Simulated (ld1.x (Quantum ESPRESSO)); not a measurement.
# A TM potential for Ca, from input to tests, part 2 of 2

Aim: build the potential from the settings below, then test how well it stands in for the atom: other configurations, scattering, ghost states and the plane-wave cutoff that it needs.

ld1.x (Quantum ESPRESSO) 7.5; LDA (PW92), scalar-relativistic. Earlier steps stand in the parts before.

## Step 3: Configuration tests

File Ca.test.in:

```
 &input
   title='Ca', zed=20., rel=1, dft='PW', iswitch=2,
   config='[Ar] 3d0 4s2 4p0'
 /
 &test
   file_pseudo='Ca.UPF', nconf=10,
   configts(1)='3s2 3p6 3d0 4s2 4p0',
   configts(2)='3s2 3p6 3d0 4s1 4p0',
   configts(3)='3s2 3p6 3d0 4s0 4p0',
   configts(4)='3s2 3p6 3d0 4s1.5 4p0',
   configts(5)='3s2 3p6 3d1 4s0 4p0',
   configts(6)='3s2 3p6 3d1 4s1 4p0',
   configts(7)='3s2 3p6 3d0 4s1 4p1',
   configts(8)='3s2 3p6 3d0 4s0 4p1',
   configts(9)='3s2 3p6 3d0 4s1 4p0', lsdts(9)=1,
   configts(10)='3s2 3p6 3d0 4s1.5 4p0', lsdts(10)=1
 /
```

Command:

```console
$ ld1.x < Ca.test.in > Ca.test.out
```

Ca.test.out, the pseudopotential blocks:

```text
     ---------------------- Testing the pseudopotential ----------------------

     Ca
     scalar relativistic calculation

     atomic number is 20.00   valence charge is 10.00
     dft =PW   lsd =0 sic =0 latt =0  beta=0.20 tr2=1.0E-14
     mesh =1169 r(mesh) =  99.90979 xmin = -7.00 dx = 0.01250

     n l     nl             e AE (Ry)        e PS (Ry)    De AE-PS (Ry)
     1 0     3S   1( 2.00)       -3.44212       -3.44212       -0.00000
     2 1     3P   1( 6.00)       -2.05690       -2.05690        0.00000
     3 2     3D   1( 0.00)       -0.15679       -0.15679        0.00000
     2 0     4S   1( 2.00)       -0.28402       -0.29993        0.01591  !
     3 1     4P   1( 0.00)       -0.10577       -0.10466       -0.00111

     eps = 3.3E-15  iter = 14

     Etot =   -1357.382697 Ry,    -678.691348 Ha,  -18468.132423 eV
     Etotps =   -75.455306 Ry,     -37.727653 Ha,   -1026.621733 eV

     Ekin =      25.038150 Ry,      12.519075 Ha,     340.661388 eV
     Encl =    -149.624080 Ry,     -74.812040 Ha,   -2035.739320 eV
     Ehrt =      57.322209 Ry,      28.661104 Ha,     779.908385 eV
     Ecxc =     -11.463602 Ry,      -5.731801 Ha,    -155.970255 eV
     (Ecc =      -0.949929 Ry,      -0.474965 Ha,     -12.924446 eV)
     Epseu=       3.272018 Ry,       1.636009 Ha,      44.518069 eV

     ---------------------- End of pseudopotential test ----------------------

     ---------------------- Testing the pseudopotential ----------------------

     Ca
     [...]
     n l     nl             e AE (Ry)        e PS (Ry)    De AE-PS (Ry)
     1 0     3S   1( 2.00)       -3.95440       -3.98199        0.02758  !
     2 1     3P   1( 6.00)       -2.56664       -2.59218        0.02554  !
     3 2     3D   1( 0.00)       -0.63118       -0.65559        0.02441  !
     2 0     4S   1( 1.00)       -0.67395       -0.72794        0.05399  !
     3 1     4P   1( 0.00)       -0.44559       -0.47556        0.02998  !

     eps = 8.6E-15  iter = 10

     Etot =   -1356.908055 Ry,    -678.454028 Ha,  -18461.674594 eV
     Etotps =   -74.947360 Ry,     -37.473680 Ha,   -1019.710776 eV
     dEtot_ae =       0.474642 Ry
     dEtot_ps =       0.507946 Ry,   Delta E=      -0.033304 Ry

     [...]
     ---------------------- End of pseudopotential test ----------------------

     ---------------------- Testing the pseudopotential ----------------------

     Ca
     [...]
     n l     nl             e AE (Ry)        e PS (Ry)    De AE-PS (Ry)
     1 0     3S   1( 2.00)       -4.56241       -4.62737        0.06496  !
     2 1     3P   1( 6.00)       -3.16937       -3.22879        0.05942  !
     3 2     3D   1( 0.00)       -1.18492       -1.24777        0.06285  !
     2 0     4S   1( 0.00)       -1.05849       -1.21798        0.15949  !
     3 1     4P   1( 0.00)       -0.77120       -0.91123        0.14003  !

     eps = 8.5E-15  iter = 24

     Etot =   -1356.030069 Ry,    -678.015035 Ha,  -18449.728988 eV
     Etotps =   -73.978838 Ry,     -36.989419 Ha,   -1006.533373 eV
     dEtot_ae =       1.352627 Ry
     dEtot_ps =       1.476467 Ry,   Delta E=      -0.123840 Ry

     [...]
     ---------------------- End of pseudopotential test ----------------------

     ---------------------- Testing the pseudopotential ----------------------

     Ca
     [...]
     n l     nl             e AE (Ry)        e PS (Ry)    De AE-PS (Ry)
     1 0     3S   1( 2.00)       -3.68462       -3.69758        0.01297  !
     2 1     3P   1( 6.00)       -2.29839       -2.31053        0.01214  !
     3 2     3D   1( 0.00)       -0.38161       -0.39313        0.01152  !
     2 0     4S   1( 1.50)       -0.47249       -0.50496        0.03247  !
     3 1     4P   1( 0.00)       -0.26836       -0.28033        0.01196  !

     eps = 6.3E-15  iter = 15

     Etot =   -1357.194233 Ry,    -678.597117 Ha,  -18465.568244 eV
     Etotps =   -75.254898 Ry,     -37.627449 Ha,   -1023.895044 eV
     dEtot_ae =       0.188464 Ry
     dEtot_ps =       0.200408 Ry,   Delta E=      -0.011944 Ry

     [...]
     ---------------------- End of pseudopotential test ----------------------

     ---------------------- Testing the pseudopotential ----------------------

     Ca
     [...]
     n l     nl             e AE (Ry)        e PS (Ry)    De AE-PS (Ry)
     1 0     3S   1( 2.00)       -3.66450       -3.73917        0.07467  !
     2 1     3P   1( 6.00)       -2.29192       -2.35759        0.06567  !
     3 2     3D   1( 1.00)       -0.43066       -0.49051        0.05985  !
     2 0     4S   1( 0.00)       -0.57103       -0.65364        0.08260  !
     3 1     4P   1( 0.00)       -0.36568       -0.42994        0.06426  !

     eps = 3.6E-16  iter = 12

     Etot =   -1356.810121 Ry,    -678.405060 Ha,  -18460.342131 eV
     Etotps =   -74.825431 Ry,     -37.412715 Ha,   -1018.051850 eV
     dEtot_ae =       0.572576 Ry
     dEtot_ps =       0.629875 Ry,   Delta E=      -0.057299 Ry

     [...]
     ---------------------- End of pseudopotential test ----------------------

     ---------------------- Testing the pseudopotential ----------------------

     Ca
     [...]
     n l     nl             e AE (Ry)        e PS (Ry)    De AE-PS (Ry)
     1 0     3S   1( 2.00)       -3.26701       -3.28629        0.01928  !
     2 1     3P   1( 6.00)       -1.89236       -1.90648        0.01413  !
     3 2     3D   1( 1.00)       -0.06288       -0.07048        0.00760  !
     2 0     4S   1( 1.00)       -0.25011       -0.26890        0.01879  !
     3 1     4P   1( 0.00)       -0.09294       -0.09470        0.00176

     eps = 1.4E-15  iter = 19

     Etot =   -1357.218220 Ry,    -678.609110 Ha,  -18465.894603 eV
     Etotps =   -75.279175 Ry,     -37.639588 Ha,   -1024.225357 eV
     dEtot_ae =       0.164477 Ry
     dEtot_ps =       0.176130 Ry,   Delta E=      -0.011654 Ry

     [...]
     ---------------------- End of pseudopotential test ----------------------

     ---------------------- Testing the pseudopotential ----------------------

     Ca
     [...]
     n l     nl             e AE (Ry)        e PS (Ry)    De AE-PS (Ry)
     1 0     3S   1( 2.00)       -3.54247       -3.55814        0.01566  !
     2 1     3P   1( 6.00)       -2.15577       -2.16935        0.01358  !
     3 2     3D   1( 0.00)       -0.23784       -0.24734        0.00950  !
     2 0     4S   1( 1.00)       -0.33399       -0.35804        0.02405  !
     3 1     4P   1( 1.00)       -0.14600       -0.14513       -0.00087

     eps = 1.4E-15  iter = 12

     Etot =   -1357.199760 Ry,    -678.599880 Ha,  -18465.643444 eV
     Etotps =   -75.251286 Ry,     -37.625643 Ha,   -1023.845904 eV
     dEtot_ae =       0.182937 Ry
     dEtot_ps =       0.204020 Ry,   Delta E=      -0.021083 Ry

     [...]
     ---------------------- End of pseudopotential test ----------------------

     ---------------------- Testing the pseudopotential ----------------------

     Ca
     [...]
     n l     nl             e AE (Ry)        e PS (Ry)    De AE-PS (Ry)
     1 0     3S   1( 2.00)       -4.04530       -4.09650        0.05120  !
     2 1     3P   1( 6.00)       -2.65566       -2.70165        0.04599  !
     3 2     3D   1( 0.00)       -0.70565       -0.74444        0.03879  !
     2 0     4S   1( 0.00)       -0.71777       -0.78146        0.06369  !
     3 1     4P   1( 1.00)       -0.48689       -0.51564        0.02876  !

     eps = 1.0E-15  iter = 12

     Etot =   -1356.678720 Ry,    -678.339360 Ha,  -18458.554326 eV
     Etotps =   -74.688310 Ry,     -37.344155 Ha,   -1016.186229 eV
     dEtot_ae =       0.703977 Ry
     dEtot_ps =       0.766995 Ry,   Delta E=      -0.063018 Ry

     [...]
     ---------------------- End of pseudopotential test ----------------------

     ---------------------- Testing the pseudopotential ----------------------

     Ca
     [...]
     n l     nl             e AE (Ry)        e PS (Ry)    De AE-PS (Ry)
     1 0     3S   1( 1.00)       -3.95428       -3.98499        0.03071  !
     2 1     3P   1( 3.00)       -2.56770       -2.59471        0.02701  !
     3 2     3D   1( 0.00)       -0.64132       -0.66375        0.02243  !
     2 0     4S   1( 1.00)       -0.69798       -0.74496        0.04698  !
     3 1     4P   1( 0.00)       -0.46561       -0.48884        0.02323  !
     1 0     3S   2( 1.00)       -3.94718       -3.97326        0.02608  !
     2 1     3P   2( 3.00)       -2.55810       -2.58405        0.02595  !
     3 2     3D   2( 0.00)       -0.61056       -0.64186        0.03130  !
     2 0     4S   2( 0.00)       -0.62966       -0.70526        0.07561  !
     3 1     4P   2( 0.00)       -0.40570       -0.45807        0.05237  !

     eps = 1.5E-15  iter = 12

     Etot =   -1356.923971 Ry,    -678.461986 Ha,  -18461.891145 eV
     Etotps =   -74.957226 Ry,     -37.478613 Ha,   -1019.845021 eV
     dEtot_ae =       0.458725 Ry
     dEtot_ps =       0.498079 Ry,   Delta E=      -0.039354 Ry

     [...]
     ---------------------- End of pseudopotential test ----------------------

     ---------------------- Testing the pseudopotential ----------------------

     Ca
     [...]
     n l     nl             e AE (Ry)        e PS (Ry)    De AE-PS (Ry)
     1 0     3S   1( 1.00)       -3.68535       -3.69949        0.01414  !
     2 1     3P   1( 3.00)       -2.29962       -2.31222        0.01260  !
     3 2     3D   1( 0.00)       -0.38716       -0.39750        0.01034  !
     2 0     4S   1( 1.00)       -0.48364       -0.51293        0.02930  !
     3 1     4P   1( 0.00)       -0.27725       -0.28625        0.00900  !
     1 0     3S   2( 1.00)       -3.68224       -3.69434        0.01210  !
     2 1     3P   2( 3.00)       -2.29551       -2.30754        0.01203  !
     3 2     3D   2( 0.00)       -0.37413       -0.38751        0.01338  !
     2 0     4S   2( 0.50)       -0.45881       -0.49582        0.03700  !
     3 1     4P   2( 0.00)       -0.25740       -0.27358        0.01618  !

     eps = 2.3E-15  iter = 15

     Etot =   -1357.197316 Ry,    -678.598658 Ha,  -18465.610191 eV
     Etotps =   -75.257034 Ry,     -37.628517 Ha,   -1023.924107 eV
     dEtot_ae =       0.185381 Ry
     dEtot_ps =       0.198272 Ry,   Delta E=      -0.012891 Ry

     [...]
     ---------------------- End of pseudopotential test ----------------------
```

Energies count from the reference configuration 3s2 3p6 3d0 4s2 4p0; the error is all-electron less pseudo. Spin-polarised rows fill open shells by Hund's rule and count from the unpolarised reference.

| valence configuration | charge | ΔE all-electron (eV) | error AE − PS (meV) |
| --- | --- | --- | --- |
| 3s2 3p6 3d0 4s1 4p0 | +1 | 6.458 | -453 |
| 3s2 3p6 3d0 4s0 4p0 | +2 | 18.403 | -1685 |
| 3s2 3p6 3d0 4s1.5 4p0 | +0.5 | 2.564 | -163 |
| 3s2 3p6 3d1 4s0 4p0 | +1 | 7.790 | -780 |
| 3s2 3p6 3d1 4s1 4p0 | 0 | 2.238 | -159 |
| 3s2 3p6 3d0 4s1 4p1 | 0 | 2.489 | -287 |
| 3s2 3p6 3d0 4s0 4p1 | +1 | 9.578 | -857 |
| 3s2 3p6 3d0 4s1 4p0 (spin-polarised) | +1 | 6.241 | -535 |
| 3s2 3p6 3d0 4s1.5 4p0 (spin-polarised) | +0.5 | 2.522 | -175 |

## Step 4: Does it scatter like the atom?

Taken from the files of the generation run. The phase is arctan(r·u′/u) with u = r·R, unwrapped, with energies in Ry. A pole is an energy at which the radial function vanishes at the test radius. The pseudo phase is shifted by a multiple of π to meet the all-electron one at the reference energy. Levels narrower than the energy grid can be missing from the poles. The last column is the largest difference on the grid between −1 and +1 Ry.

| channel | radius (bohr) | reference (Ry) | poles AE | poles PS | window around the reference with phases within 0.05 rad (Ry) | largest difference near zero (rad) |
| --- | --- | --- | --- | --- | --- | --- |
| s | 2.89 | -3.44 | -3.41, 2.10 | -3.41, 1.60 | below -0.5 | 0.235 |
| p | 2.89 | -2.06 | -1.98, 2.88 | -1.98, 2.90 | the whole range | 0.045 |
| d | 2.89 | -0.16 | 0.19, 4.03 | 0.20, 4.99 | below 1.0 | 0.045 |

Phases (rad) along the scan:

```csv
E (Ry),s AE,s PS,p AE,p PS
-5.00,1.398,1.398,1.405,1.405
-4.48,1.383,1.383,1.393,1.394
-3.96,1.357,1.357,1.379,1.379
-3.44,-1.391,-1.391,1.359,1.359
-2.92,-1.777,-1.777,1.326,1.326
-2.40,-1.818,-1.818,1.229,1.230
-1.88,-1.867,-1.868,-1.684,-1.683
-1.36,-1.945,-1.949,-1.823,-1.822
-0.84,-2.102,-2.119,-1.911,-1.909
-0.32,-2.564,-2.678,-2.056,-2.051
0.20,-3.798,-4.002,-2.436,-2.417
0.72,-4.388,-4.480,-3.576,-3.531
1.24,-4.577,-4.644,-4.309,-4.294
1.76,-4.670,-4.737,-4.534,-4.528
2.28,-4.732,-4.817,-4.639,-4.635
2.80,-4.783,-4.919,-4.704,-4.702
3.32,-4.836,-5.144,-4.755,-4.754
3.84,-4.902,-6.293,-4.803,-4.803
4.36,-5.012,-7.457,-4.859,-4.862
4.88,-5.271,-7.677,-4.941,-4.952
```

## Step 5: Cutoff and ghost test in a Bessel basis

A separate test, outside the generator: the pseudo-atom's Hamiltonian at the reference potential is diagonalised in spherical Bessel functions j_l(qr) that vanish at 20 bohr, with q² up to the cutoff.

All-electron valence levels (Ry): 3s -3.4421, 4s -0.2840, 3d -0.1568, 3p -2.0569, 4p -0.1058. The lowest levels of each channel (Ry) by cutoff; the last column sums, over occupied levels, occupation times the distance from the level at 400 Ry. A positive value at high cutoff is not a bound level.

| cutoff (Ry) | s #1 | s #2 | d #1 | p #1 | p #2 | f #1 | Σ f·Δε (mRy) |
| --- | --- | --- | --- | --- | --- | --- | --- |
| 8 | -3.4256 | -0.2891 | 0.0069 | -1.5248 | -0.0735 | 0.0982 | 3247.5 |
| 12 | -3.4361 | -0.2976 | -0.0199 | -1.8538 | -0.0914 | 0.0982 | 1235.4 |
| 15 | -3.4365 | -0.2988 | -0.0496 | -1.9800 | -0.0989 | 0.0982 | 474.9 |
| 21 | -3.4405 | -0.2997 | -0.1316 | -2.0434 | -0.1033 | 0.0982 | 84.7 |
| 30 | -3.4419 | -0.2999 | -0.1551 | -2.0565 | -0.1046 | 0.0982 | 2.6 |
| 40 | -3.4420 | -0.2999 | -0.1567 | -2.0566 | -0.1046 | 0.0982 | 1.7 |
| 45 | -3.4421 | -0.2999 | -0.1567 | -2.0568 | -0.1046 | 0.0982 | 0.9 |
| 55 | -3.4421 | -0.2999 | -0.1568 | -2.0569 | -0.1046 | 0.0982 | 0.2 |
| 400 | -3.4421 | -0.2999 | -0.1568 | -2.0569 | -0.1046 | 0.0982 | 0.0 |

The sum stays within 10 mRy from 30 Ry and within 1 mRy from 45 Ry. The sum leaves out empty levels, which can need more. Ghost test: no level below the all-electron spectrum of its channel (s, d, p, f tested).

## Step 6: Summary of results

What follows sums up all 2 parts.

```
                                                quantity                               value
               cutoffs for 10 and 1 mRy, occupied levels                     30 Ry and 45 Ry
                                            bound ghosts                          none found
                       largest miss of a reference level                        216 meV (4s)
         largest test error (AE − PS), unpolarised tests  -1685 meV, for 3s2 3p6 3d0 4s0 4p0
largest phase difference near zero energy, channels read                           0.235 rad
```

What this shows: Already in the reference configuration the 4s level is off by 216 meV; it has no partial wave or projector of its own. By total energies transferability is poor: the largest error is 1685 meV on 18.4 eV, for 3s2 3p6 3d0 4s0 4p0. The potential is soft on the atom at that tolerance: the looser tolerance needs 30 Ry. The Bessel-basis test finds no level below the valence levels. Near zero energy the largest phase difference among the channels read is 0.24 rad, in the s channel. In the s channel the atom's pole at 2.10 Ry sits lower, at 1.60 Ry, in the pseudo curve.

Run time: the run behind this took 3.3 s on one thread of Intel Xeon Platinum 8259CL. The machine was shared with other jobs.
